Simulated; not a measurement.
# ReBiTe: one candidate of a structure search, part 3 of 4

The task: take a trial cell of ReBiTe to zero force and stress.

DFT PBE, scalar-relativistic, plane waves, PAW. Earlier steps stand in the parts before.

## 4. Another rough relaxation

The last step of the unfinished run is taken as the new start.

The input, input.yaml:

```yaml
crystal:
  lattice:
    - [3.7255942443, -2.682e-07, 0.0]
    - [-1.8627968899, 3.2264593938, 0.0]
    - [0.0, 0.0, 29.8640704]
  atoms:
    - { symbol: Re, position: [0.6666666667, 0.3333333333, 0.3663155023] }
    - { symbol: Bi, position: [1.0, 1.0, 0.3111552721] }
    - { symbol: Te, position: [0.3333333333, 0.6666666667, 0.2245641358] }
  periodic: [true, true, false]
basis:
  ecutwfc: 420
kpoints:
  mp_grid: { grid: [6, 6, 1] }
hamiltonian:
  xc: pbe
scf:
  occupations: { method: gaussian, width: 0.1 }
  lower_state_search: "off"
output:
  forces: true
  stress: true
  eigenvalues: true
relax:
  adjacent_minimum: "off"
  f_tol: 0.04
  max_steps: 70
  cell: { stress_2d_tol: 0.16 }
```

The run is started by

```sh
$ dft run input.yaml --threads 1 --pin off --max-ram 2560MiB --backend cpu --events-out ev --progress --plain --runs-dir out
```

The log of the run:

```text
Warning: crystal.periodic: the lattice vector that does not repeat stood 0.000° off the slab's normal, 29.864 Å along it as the deck builds it. The run solves the slab on a vector along the normal, 32.267 Å long, with every atom where it was (on the deck's vector they left 25.63 Å outside them, and the widest stretch free of ions among them is 2.59 Å). A fractional position that the run reports is one of the run's cell, which starts as this one, and not of the deck's: it goes into a deck with that cell's vectors. The slab on that cell runs as it stands in a deck that lists each atom with its symbol and moment, types crystal.periodic and leaves out crystal.checkpoint, crystal.saddle_side, crystal.structure_sha256, crystal.space_group, crystal.setting, crystal.reduce_to_primitive, crystal.supercell, crystal.defects and each atom's wyckoff. Where those keys changed the vectors of the plane, lay the indices of each lattice_plane and lattice_line anew on these rows. Along the normal they count this vector already. An outside_sphere can name other atoms there (type this run's as sites). In the order of the run's atom list the slab is: crystal.lattice: [[3.7255942443, -2.682e-7, 0.0], [-1.8627968899, 3.2264593938, 0.0], [-0.0, -0.0, 32.266545576904406]]; position: [0.6666666666999999, 0.33333333330000003, 0.33904069226204697]; position: [1.0, 1.0, 0.28798753585747333]; position: [0.3333333333, 0.6666666667000001, 0.2078437291919664];
Warning: RAYON_NUM_THREADS=1 ignored (pool sized by the plan → 1); use --threads N
crystal.periodic: the lattice vector that does not repeat stood 0.000° off the slab's normal, 29.864 Å along it as the deck builds it. The run solves the slab on a vector along the normal, 32.267 Å long, with every atom where it was (on the deck's vector they left 25.63 Å outside them, and the widest stretch free of ions among them is 2.59 Å). A fractional position that the run reports is one of the run's cell, which starts as this one, and not of the deck's: it goes into a deck with that cell's vectors. The slab on that cell runs as it stands in a deck that lists each atom with its symbol and moment, types crystal.periodic and leaves out crystal.checkpoint, crystal.saddle_side, crystal.structure_sha256, crystal.space_group, crystal.setting, crystal.reduce_to_primitive, crystal.supercell, crystal.defects and each atom's wyckoff. Where those keys changed the vectors of the plane, lay the indices of each lattice_plane and lattice_line anew on these rows. Along the normal they count this vector already. An outside_sphere can name other atoms there (type this run's as sites). In the order of the run's atom list the slab is: crystal.lattice: [[3.7255942443, -2.682e-7, 0.0], [-1.8627968899, 3.2264593938, 0.0], [-0.0, -0.0, 32.266545576904406]]; position: [0.6666666666999999, 0.33333333330000003, 0.33904069226204697]; position: [1.0, 1.0, 0.28798753585747333]; position: [0.3333333333, 0.6666666667000001, 0.2078437291919664];
[... 10 set-up lines as earlier in the session ...]
Crystal: 3 atoms, lattice volume = 387.859 Å³
Basis set: ecut = 420 eV, 7631 PW (Γ), exchange–correlation on 50×50×432 points (8 copies of the dense FFT grid, shifted against one another)
Bands: 28, of which v1, the nominal top of the filled ones, is band 23 counted from 1 (22 counted from 0)
[... 1 set-up line as earlier in the session ...]
Space group: P3m1 (ITA 156), of the structure as read, at distance tolerance 7.3e-5 Å
k-points: 7 of 36 (time reversal used)
[... 10 set-up lines as earlier in the session ...]
SCF iter   1: F=—  HF=-30239.335763 eV  |F-HF|=—  |Δ(HF+E_count)|=         —  Δρ=4.18e-3  dr2=9.57e-1  ethr=1.77e-3  ⟨swp⟩=13.6  Hψ=1411  notcnv=0
preconditioner: auto → LDOS  [insulator: Δε(μ)=0.199 eV  Ē_g=5.777 eV  σ=0.100 eV  W_gap=0.53  n_scr=18 (ndim 8)  ℏωp=8.0 eV  f_vac=0.734  D(μ)=6.81/eV (n_scr^D=18)  ε∞_Penn≈2.9  β→1.0]
SCF iter   2: F=—  HF=-30239.322446 eV  |F-HF|=—  |Δ(HF+E_count)|=   1.33e-2  Δρ=1.56e-3  dr2=1.15e-1  ethr=1.77e-3  ⟨swp⟩=1.4  Hψ=256  notcnv=0
SCF iter   3: F=—  HF=-30239.320139 eV  |F-HF|=—  |Δ(HF+E_count)|=   2.31e-3  Δρ=8.60e-4  dr2=2.07e-2  ethr=2.49e-4  ⟨swp⟩=2.1  Hψ=270  notcnv=0
SCF iter   4: F=—  HF=-30239.319260 eV  |F-HF|=—  |Δ(HF+E_count)|=   8.80e-4  Δρ=2.40e-4  dr2=5.92e-4  ethr=4.51e-5  ⟨swp⟩=1.9  Hψ=221  notcnv=0
SCF iter   5: F=—  HF=-30239.319296 eV  |F-HF|=—  |Δ(HF+E_count)|=   3.62e-5  Δρ=8.95e-5  dr2=1.05e-4  ethr=1.29e-6  ⟨swp⟩=3.0  Hψ=280  notcnv=0
SCF iter   6: F=—  HF=-30239.319280 eV  |F-HF|=—  |Δ(HF+E_count)|=   1.54e-5  Δρ=3.79e-5  dr2=7.02e-6  ethr=2.29e-7  ⟨swp⟩=3.0  Hψ=320  notcnv=0
SCF iter   7: F=—  HF=-30239.319406 eV  |F-HF|=—  |Δ(HF+E_count)|=   1.25e-4  Δρ=1.71e-5  dr2=1.81e-6  ethr=1.53e-8  ⟨swp⟩=2.6  Hψ=377  notcnv=0  defer=1
SCF iter   8: F=—  HF=-30239.319406 eV  |F-HF|=—  |Δ(HF+E_count)|=   2.05e-7  Δρ=8.17e-6  dr2=4.36e-7  ethr=3.94e-9  ⟨swp⟩=3.0  Hψ=403  notcnv=0  defer=1
SCF iter   9: F=—  HF=-30239.319406 eV  |F-HF|=—  |Δ(HF+E_count)|=   4.66e-8  Δρ=3.73e-6  dr2=1.80e-7  ethr=9.47e-10  ⟨swp⟩=3.0  Hψ=449  notcnv=0  defer=1
SCF iter  10: F=-30239.319406 eV  HF=-30239.319406 eV  |F-HF|=6.29e-9  |Δ(HF+E_count)|=   1.06e-8  Δρ=1.43e-6  dr2=1.48e-8  ethr=2.17e-10  ⟨swp⟩=11.9  Hψ=1076  notcnv=0
SCF 1 converged in 10 iterations: F = -30239.319406 eV  dr2 = 1.48e-8
relax step   1: F+E_penalty+E_count = -30239.31940591 eV  Δ(F+E_penalty+E_count) = +0.000e0 eV  max|allowed force component| = 8.114e-1 eV/Å  Δτ_max = 0.0000 Å  P = -6.241 N/m  Ω = 387.859 Å³  fix = [c, alpha, beta]  reactions: c +0.000 N/m  (10 SCF iters, dr2 threshold 1.00e-7 eV, accepted)
Crystal: 3 atoms, lattice volume = 356.846 Å³
Basis set: ecut = 420 eV, 6857 PW (Γ), exchange–correlation on 50×50×432 points (8 copies of the dense FFT grid, shifted against one another)
[... 2 set-up lines as earlier in the session ...]
iter 1 solved again at ethr=2.92e-3 eV; its pass at ethr=3.10e-3 eV (dr2=1.34e0 eV) is discarded
SCF iter   1: F=—  HF=-30239.860402 eV  |F-HF|=—  |Δ(HF+E_count)|=         —  Δρ=8.44e-3  dr2=1.37e0  ethr=2.92e-3  ⟨swp⟩=1.0  Hψ=1469  notcnv=0
preconditioner: auto → LDOS  [metal: Δε(μ)=0.043 eV  Ē_g=5.736 eV  σ=0.100 eV  W_gap=0.24  n_scr=18 (ndim 8)  ℏωp=8.3 eV  f_vac=0.724  D(μ)=8.24/eV (n_scr^D=38)  β→1.0]
SCF iter   2: F=—  HF=-30239.814211 eV  |F-HF|=—  |Δ(HF+E_count)|=   4.62e-2  Δρ=4.56e-3  dr2=3.58e-1  ethr=2.92e-3  ⟨swp⟩=3.3  Hψ=322  notcnv=0
SCF iter   3: F=—  HF=-30239.798877 eV  |F-HF|=—  |Δ(HF+E_count)|=   1.53e-2  Δρ=2.94e-3  dr2=9.67e-2  ethr=7.77e-4  ⟨swp⟩=3.1  Hψ=433  notcnv=0  defer=1
SCF iter   4: F=—  HF=-30239.787460 eV  |F-HF|=—  |Δ(HF+E_count)|=   1.14e-2  Δρ=4.88e-4  dr2=8.44e-3  ethr=2.10e-4  ⟨swp⟩=2.7  Hψ=358  notcnv=0  defer=1
SCF iter   5: F=—  HF=-30239.787456 eV  |F-HF|=—  |Δ(HF+E_count)|=   4.86e-6  Δρ=1.94e-4  dr2=1.12e-3  ethr=1.83e-5  ⟨swp⟩=2.0  Hψ=272  notcnv=0  defer=1
SCF iter   6: F=—  HF=-30239.787512 eV  |F-HF|=—  |Δ(HF+E_count)|=   5.65e-5  Δρ=6.31e-5  dr2=2.31e-5  ethr=2.44e-6  ⟨swp⟩=2.0  Hψ=269  notcnv=0  defer=1
SCF iter   7: F=—  HF=-30239.787633 eV  |F-HF|=—  |Δ(HF+E_count)|=   1.21e-4  Δρ=2.49e-5  dr2=1.26e-5  ethr=5.03e-8  ⟨swp⟩=3.4  Hψ=423  notcnv=0  defer=1
SCF iter   8: F=—  HF=-30239.787632 eV  |F-HF|=—  |Δ(HF+E_count)|=   4.64e-7  Δρ=1.04e-5  dr2=1.06e-6  ethr=2.75e-8  ⟨swp⟩=2.3  Hψ=318  notcnv=0  defer=1
SCF iter   9: F=-30239.787633 eV  HF=-30239.787633 eV  |F-HF|=3.82e-9  |Δ(HF+E_count)|=   4.77e-7  Δρ=4.55e-6  dr2=1.23e-7  ethr=6.52e-10  ⟨swp⟩=12.6  Hψ=1151  notcnv=0
SCF 2 converged in 9 iterations: F = -30239.787633 eV  dr2 = 1.23e-7
relax step   2: F+E_penalty+E_count = -30239.78763291 eV  Δ(F+E_penalty+E_count) = -4.682e-1 eV  max|allowed force component| = 6.494e-1 eV/Å  Δτ_max = 0.1984 Å  P = -7.571 N/m  Ω = 356.846 Å³  energy of the carried Pulay correction = +2.058e-3 eV  fix = [c, alpha, beta]  reactions: c -0.000 N/m  (9 SCF iters, dr2 threshold 3.00e-7 eV, accepted)
Crystal: 3 atoms, lattice volume = 321.470 Å³
Basis set: ecut = 420 eV, 6311 PW (Γ), exchange–correlation on 50×50×432 points (8 copies of the dense FFT grid, shifted against one another)
SCF iter   1: F=—  HF=-30240.302423 eV  |F-HF|=—  |Δ(HF+E_count)|=         —  Δρ=5.47e-3  dr2=1.61e0  ethr=3.10e-3  ⟨swp⟩=12.9  Hψ=1248  notcnv=0
preconditioner: auto → LDOS  [metal: Δε(μ)=0.060 eV  Ē_g=6.151 eV  σ=0.100 eV  W_gap=0.33  n_scr=20 (ndim 8)  ℏωp=8.8 eV  f_vac=0.719  D(μ)=7.00/eV (n_scr^D=20)  β→1.0]
SCF iter   2: F=—  HF=-30240.269417 eV  |F-HF|=—  |Δ(HF+E_count)|=   3.30e-2  Δρ=2.62e-3  dr2=3.12e-1  ethr=3.10e-3  ⟨swp⟩=1.9  Hψ=262  notcnv=0  defer=2
SCF iter   3: F=—  HF=-30240.259132 eV  |F-HF|=—  |Δ(HF+E_count)|=   1.03e-2  Δρ=1.39e-3  dr2=7.70e-2  ethr=6.78e-4  ⟨swp⟩=2.1  Hψ=290  notcnv=0  defer=4
SCF iter   4: F=—  HF=-30240.255909 eV  |F-HF|=—  |Δ(HF+E_count)|=   3.22e-3  Δρ=4.05e-4  dr2=4.28e-3  ethr=1.67e-4  ⟨swp⟩=2.6  Hψ=293  notcnv=0  defer=4
SCF iter   5: F=—  HF=-30240.255767 eV  |F-HF|=—  |Δ(HF+E_count)|=   1.43e-4  Δρ=1.79e-4  dr2=9.42e-4  ethr=9.30e-6  ⟨swp⟩=2.9  Hψ=331  notcnv=0  defer=4
SCF iter   6: F=—  HF=-30240.255744 eV  |F-HF|=—  |Δ(HF+E_count)|=   2.21e-5  Δρ=7.16e-5  dr2=9.02e-5  ethr=2.05e-6  ⟨swp⟩=2.3  Hψ=304  notcnv=0  defer=4
SCF iter   7: F=—  HF=-30240.255905 eV  |F-HF|=—  |Δ(HF+E_count)|=   1.60e-4  Δρ=2.62e-5  dr2=5.02e-6  ethr=1.96e-7  ⟨swp⟩=3.1  Hψ=341  notcnv=0  defer=4
SCF iter   8: F=—  HF=-30240.255906 eV  |F-HF|=—  |Δ(HF+E_count)|=   1.40e-6  Δρ=1.62e-5  dr2=8.60e-7  ethr=1.09e-8  ⟨swp⟩=3.0  Hψ=387  notcnv=0  defer=4
SCF iter   9: F=-30240.255906 eV  HF=-30240.255906 eV  |F-HF|=1.21e-7  |Δ(HF+E_count)|=   1.50e-7  Δρ=4.29e-6  dr2=1.76e-7  ethr=6.52e-10  ⟨swp⟩=16.1  Hψ=1325  notcnv=0
SCF 3 converged in 9 iterations: F = -30240.255906 eV  dr2 = 1.76e-7
relax step   3: F+E_penalty+E_count = -30240.25590567 eV  Δ(F+E_penalty+E_count) = -4.683e-1 eV  max|allowed force component| = 5.939e-1 eV/Å  Δτ_max = 0.0937 Å  P = -4.572 N/m  Ω = 321.470 Å³  energy of the carried Pulay correction = +4.627e-3 eV  fix = [c, alpha, beta]  reactions: c -0.000 N/m  (9 SCF iters, dr2 threshold 3.00e-7 eV, accepted)
[... 14 lines left out ...]
relax step   4: F+E_penalty+E_count = -30240.54209996 eV  Δ(F+E_penalty+E_count) = -2.862e-1 eV  max|allowed force component| = 4.468e-1 eV/Å  Δτ_max = 0.1972 Å  P = -4.969 N/m  Ω = 308.669 Å³  energy of the carried Pulay correction = +5.621e-3 eV  fix = [c, alpha, beta]  reactions: c -0.000 N/m  (9 SCF iters, dr2 threshold 3.00e-7 eV, accepted)
Crystal: 3 atoms, lattice volume = 288.522 Å³
Basis set: ecut = 420 eV, 5747 PW (Γ), exchange–correlation on 50×50×432 points (8 copies of the dense FFT grid, shifted against one another)
iter 1 solved again at ethr=7.75e-4 eV; its pass at ethr=3.10e-3 eV (dr2=3.56e-1 eV) is discarded
SCF iter   1: F=—  HF=-30240.852249 eV  |F-HF|=—  |Δ(HF+E_count)|=         —  Δρ=6.48e-3  dr2=3.63e-1  ethr=7.75e-4  ⟨swp⟩=1.7  Hψ=1499  notcnv=0
preconditioner: auto → LDOS  [insulator: Δε(μ)=0.224 eV  Ē_g=6.411 eV  σ=0.100 eV  W_gap=0.83  n_scr=20 (ndim 8)  ℏωp=9.3 eV  f_vac=0.698  D(μ)=4.06/eV (n_scr^D=16)  ε∞_Penn≈3.1  β→1.0]
SCF iter   2: F=—  HF=-30240.821040 eV  |F-HF|=—  |Δ(HF+E_count)|=   3.12e-2  Δρ=3.20e-3  dr2=9.16e-2  ethr=7.75e-4  ⟨swp⟩=3.0  Hψ=383  notcnv=0
SCF iter   3: F=—  HF=-30240.810694 eV  |F-HF|=—  |Δ(HF+E_count)|=   1.03e-2  Δρ=1.12e-3  dr2=1.24e-2  ethr=1.99e-4  ⟨swp⟩=3.1  Hψ=492  notcnv=0  defer=3
SCF iter   4: F=—  HF=-30240.809109 eV  |F-HF|=—  |Δ(HF+E_count)|=   1.58e-3  Δρ=3.36e-4  dr2=1.53e-3  ethr=2.70e-5  ⟨swp⟩=3.1  Hψ=389  notcnv=0  defer=3
SCF iter   5: F=—  HF=-30240.809198 eV  |F-HF|=—  |Δ(HF+E_count)|=   8.87e-5  Δρ=1.98e-4  dr2=6.19e-4  ethr=3.33e-6  ⟨swp⟩=2.4  Hψ=326  notcnv=0  defer=3
SCF iter   6: F=—  HF=-30240.809181 eV  |F-HF|=—  |Δ(HF+E_count)|=   1.65e-5  Δρ=5.13e-5  dr2=1.37e-4  ethr=1.35e-6  ⟨swp⟩=2.7  Hψ=286  notcnv=0  defer=3
SCF iter   7: F=—  HF=-30240.809304 eV  |F-HF|=—  |Δ(HF+E_count)|=   1.23e-4  Δρ=2.00e-5  dr2=2.39e-6  ethr=2.97e-7  ⟨swp⟩=2.1  Hψ=273  notcnv=0  defer=3
SCF iter   8: F=—  HF=-30240.809305 eV  |F-HF|=—  |Δ(HF+E_count)|=   9.60e-7  Δρ=6.63e-6  dr2=5.16e-7  ethr=5.20e-9  ⟨swp⟩=3.6  Hψ=393  notcnv=0  defer=3
iter 9 did not close the SCF: its close was put off until two iterations running show no level that it waits for move by more than its bar (scf_convergence_deferred on its scf_iter line)
SCF iter   9: F=-30240.809305 eV  HF=-30240.809305 eV  |F-HF|=6.32e-9  |Δ(HF+E_count)|=   5.83e-7  Δρ=1.83e-6  dr2=2.08e-8  ethr=6.52e-10  ⟨swp⟩=14.3  Hψ=1212  notcnv=0
iter 10 did not close the SCF: its close was put off until two iterations running show no level that it waits for move by more than its bar (scf_convergence_deferred on its scf_iter line)
SCF iter  10: F=-30240.809305 eV  HF=-30240.809305 eV  |F-HF|=6.80e-9  |Δ(HF+E_count)|=   1.55e-8  Δρ=4.16e-7  dr2=7.22e-10  ethr=4.52e-11  ⟨swp⟩=2.7  Hψ=664  notcnv=0
SCF iter  11: F=-30240.809305 eV  HF=-30240.809305 eV  |F-HF|=9.20e-10  |Δ(HF+E_count)|=   6.22e-9  Δρ=1.28e-7  dr2=8.42e-11  ethr=1.57e-12  ⟨swp⟩=3.1  Hψ=689  notcnv=0
SCF 5 converged in 11 iterations: F = -30240.809305 eV  dr2 = 8.42e-11
relax step   5: F+E_penalty+E_count = -30240.80930514 eV  Δ(F+E_penalty+E_count) = -2.672e-1 eV  max|allowed force component| = 2.491e-1 eV/Å  Δτ_max = 0.1942 Å  P = -2.670 N/m  Ω = 288.522 Å³  energy of the carried Pulay correction = +7.262e-3 eV  fix = [c, alpha, beta]  reactions: c -0.000 N/m  (11 SCF iters, dr2 threshold 3.00e-7 eV, accepted)
Step failed. What follows is not a result of the run: it is the report of the last solve that finished, which converged after 11 SCF iterations.
Free energy (F): -30240.809305 eV
Harris-Foulkes:  -30240.809305 eV  (|F-HF|=9.20e-10)
Internal energy: -30240.789622 eV  (E = F + TS)
E sigma→0 (E₀):  -30240.799464 eV
Entropy (-TS):   -0.019683 eV (-6.561 meV/atom)
Fermi energy:    -5.253813 eV
--- Per-component energies (eV) ---
  E_band       = -1307.095779
  E_kinetic    = 1017.813020
  E_local      = -120359.766339  (includes V_loc(G=0)·N_el)
  E_nonlocal   = 303.192740
  E_hartree    = 59544.126493
  E_xc         = -675.327364
  E_vxc        = -547.097281  (∫ρ·V_xc dr)
  E_paw        = -23985.247618  (= ΣΔE_a)
  E_vpaw       = -809.490572  (= ΣTr[D̂ρ^β])
  E_aug_tail   = -0.000261  (compensation charges beyond the density's cutoff)
  E_ewald      = 53914.419707
  E_smearing   = -0.019683  (= −TS)
  E_closure    = 0.000000  (closes the sum)
  Σ components = -30240.809305   (vs F -30240.809305, Δ=0.00e0)
--- Forces (eV/Å), atoms counted from 1 ---
  atom   1  Re    -0.00000000     0.00000000     0.08664450
  atom   2  Bi     0.00000000    -0.00000000     0.16248248
  atom   3  Te    -0.00000000     0.00000000    -0.24912281
  max |Σ_I F_I| component: 4.17e-6 eV/Å
--- 2D stress c σ (N/m, compression-positive) ---
       -2.713031       0.000000      -0.000000
        0.000000      -2.713031       0.000000
       -0.000000       0.000000      -0.000000
  P = ½ c Tr σ = -2.7130 N/m
--- Band table (eV; the first three rows and the last of 7) ---
  k-point 0: bands = ["-84.6450", "-46.5971", "-46.3751", "-46.3751", "-41.8715", "-41.8715", "-41.6631", "-41.6631", "-41.6397", "-27.9001", "-27.9001", "-27.7873", "-27.5869", "-27.5869", "-18.7693", "-17.7304", "-10.8922", "-8.4274", "-6.2457", "-5.7751", "-5.7751", "-5.0688", "-4.5216", "-4.5216", "-0.7315", "-0.7315", "-0.6393", "-0.3234"]
  k-point 1: bands = ["-84.6429", "-46.5912", "-46.4207", "-46.3864", "-41.8722", "-41.8574", "-41.6686", "-41.6645", "-41.6315", "-27.9214", "-27.8206", "-27.7261", "-27.6285", "-27.5965", "-18.2349", "-17.2336", "-10.2202", "-7.9430", "-6.4852", "-6.0112", "-5.7978", "-5.3298", "-4.6852", "-3.8335", "-3.5154", "-1.7032", "-1.3086", "-0.0956"]
  k-point 2: bands = ["-84.6387", "-46.5794", "-46.5111", "-46.4091", "-41.8746", "-41.8290", "-41.6797", "-41.6673", "-41.6142", "-27.9780", "-27.7107", "-27.6591", "-27.6143", "-27.5937", "-16.6973", "-15.8516", "-8.9623", "-8.6386", "-7.8865", "-6.9725", "-5.9405", "-5.6693", "-5.3870", "-4.2930", "-3.8162", "-3.0308", "-1.5447", "-0.3558"]
  k-point 6: bands = ["-84.6355", "-46.5703", "-46.5040", "-46.5011", "-41.8410", "-41.8410", "-41.6787", "-41.6787", "-41.6035", "-27.7610", "-27.7503", "-27.7041", "-27.6943", "-27.5532", "-14.5729", "-14.1428", "-9.2475", "-9.2296", "-8.7241", "-8.4764", "-6.8592", "-5.9851", "-5.8940", "-5.3787", "-3.9658", "-3.9571", "-1.2580", "-1.2140"]
  the weakly bound empty levels are not read free of the cell's end (walk_step)
End of that report.
Error: this geometry's ions and any external_charges that add to its thickness leave 10.44 Å inside the cut of a slab, less than keeps its energies, forces and levels apart from the length of the vector that does not repeat. The run stands on 32.3 Å: of a walk, start a new run from the last geometry that it wrote, on the cell written with it and without its state (checkpoint.read): that run sets the vector longer where half of it is under 11.4 Å longer than that thickness; else type it 35.3 Å high, and each fraction along it times the written length over the new; of a band, list its images (neb.initial_path)
```

Run time: 40 s. Hardware: 1 thread of Arm Neoverse V2, shared host; peak memory 0.52 GiB.

The run ended with an error.

## 5. Another rough relaxation

The last step of the unfinished run is taken as the new start.

The input, input.yaml:

```yaml
crystal:
  lattice:
    - [3.2132742783, -2.313e-07, 0.0]
    - [-1.6066369388, 2.78277727, 0.0]
    - [0.0, 0.0, 32.2665455769]
  atoms:
    - { symbol: Re, position: [0.6666666667, 0.3333333333, 0.3552927081] }
    - { symbol: Bi, position: [0.0, 0.0, 0.2906001314] }
    - { symbol: Te, position: [0.3333333333, 0.6666666667, 0.1889791178] }
  periodic: [true, true, false]
basis:
  ecutwfc: 420
kpoints:
  mp_grid: { grid: [6, 6, 1] }
hamiltonian:
  xc: pbe
scf:
  occupations: { method: gaussian, width: 0.1 }
  lower_state_search: "off"
output:
  forces: true
  stress: true
  eigenvalues: true
relax:
  adjacent_minimum: "off"
  f_tol: 0.04
  max_steps: 70
  cell: { stress_2d_tol: 0.16 }
```

The run is started by

```sh
$ dft run input.yaml --threads 1 --pin off --max-ram 2560MiB --backend cpu --events-out ev --progress --plain --runs-dir out
```

The log of the run (excerpt; [...] marks lines left out):

```text
[...]
relax step   7: F+E_penalty+E_count = -30240.88188580 eV  Δ(F+E_penalty+E_count) = +9.207e-4 eV  max|allowed force component| = 2.916e-3 eV/Å  Δτ_max = 0.0000 Å  P = -0.001 N/m  Ω = 298.294 Å³  fix = [c, alpha, beta]  reactions: c -0.000 N/m  stress off target by 9.60e-4 N/m on what of [...]
SCF converged after 8 iterations
Free energy (F): -30240.881886 eV
[...]
E sigma→0 (E₀):  -30240.874932 eV
[...]
    - [3.1582142690204793, -2.2735838204264866e-7, -2.502828772185227e-81]
    - [-1.5791069376121052, 2.7350939012454276, 4.748183995693902e-81]
    - [-2.6897641754203705e-80, 4.3392984698973686e-80, 34.53273008294565]
  atoms:
    - { symbol: Re, position: [0.6666666666666665, 0.33333333333333326, 0.33670104941976814] }
    - { symbol: Bi, position: [-5.512396850629775e-18, 7.385204886106338e-19, 0.27592321175455775] }
    - { symbol: Te, position: [0.3333333333333332, 0.6666666666666666, 0.16745985022930707] }
```

Wall time 45 s (1 thread of Arm Neoverse V2, shared host); peak memory 0.49 GiB.

## 6. Spin check on a coarse mesh

The input, input.yaml:

```yaml
crystal:
  lattice:
    - [3.158214269, -2.274e-07, 0.0]
    - [-1.5791069376, 2.7350939012, 0.0]
    - [0.0, 0.0, 34.5327300829]
  atoms:
    - { symbol: Re, position: [0.6666666667, 0.3333333333, 0.3367010494], spin: 1.0 }
    - { symbol: Bi, position: [0.0, 0.0, 0.2759232118] }
    - { symbol: Te, position: [0.3333333333, 0.6666666667, 0.1674598502] }
  periodic: [true, true, false]
basis:
  ecutwfc: 420
kpoints:
  mp_grid: { grid: [6, 6, 1] }
hamiltonian:
  xc: pbe
scf:
  occupations: { method: gaussian, width: 0.1 }
  lower_state_search: "off"
output:
  forces: true
  stress: true
  eigenvalues: true
  populations: true
magnetization:
  spin_polarized: true
```

The run is started by

```sh
$ dft run input.yaml --threads 1 --pin off --max-ram 2560MiB --backend cpu --events-out ev --progress --plain --runs-dir out
```

The log of the run (excerpt; [...] marks lines left out):

```text
[...]
SCF converged after 20 iterations
Magnetization: 0.0967 μB (23.0483 up, 22.9517 down)
Absolute magnetization: 0.1007 μB (∫|ρ↑−ρ↓|, with the PAW one-centre terms)
Spin contamination: 0.0005 ħ² per cell (⟨S²⟩ above its minimum at these occupations)
Per-site moments (μB) at R_I (Å): [(0.007508944200880357, 1.1468566376647513), (0.0010327599342229298, 1.1468566376647513), (0.05409667829490108, 1.3027633859509524)]
[...]
       -0.006280       0.000000       0.000000
        0.000000      -0.006280       0.000000
        0.000000       0.000000       0.000000
  P = ½ c Tr σ = -0.0063 N/m
--- Band table (eV; the first three rows and the last of 14) ---
[...]
  ° read free of the cell's end (the report's vacuum.weakly_bound_levels)
--- Löwdin populations: 3 sites ---
  site symbol       q [e]    m [muB]
     0     Re     14.9205     0.0095
     1     Bi     14.7982     0.0003
     2     Te     16.0039     0.0859
  spilling = 0.006032 (of n_electrons = 46.000000)
```

It took 20 s on 1 thread of Arm Neoverse V2, shared host; peak memory 0.54 GiB.

By site:

```csv
atom,moment in the atom's sphere (μB),Löwdin electrons
Re1,0.01,14.92
Bi2,0.00,14.80
Te3,0.05,16.00
```

The Löwdin counts miss 0.28 of the 46 electrons, which the atomic orbitals do not span, so they are no charges.

The same cell is solved with trial moments on Re. The largest site moment that stays is 0.05 μB and the cell's total 0.10 μB. The workflow keeps spin only above 0.25 μB on a site, so the next run goes without spin.

[end of part 3 of 4]
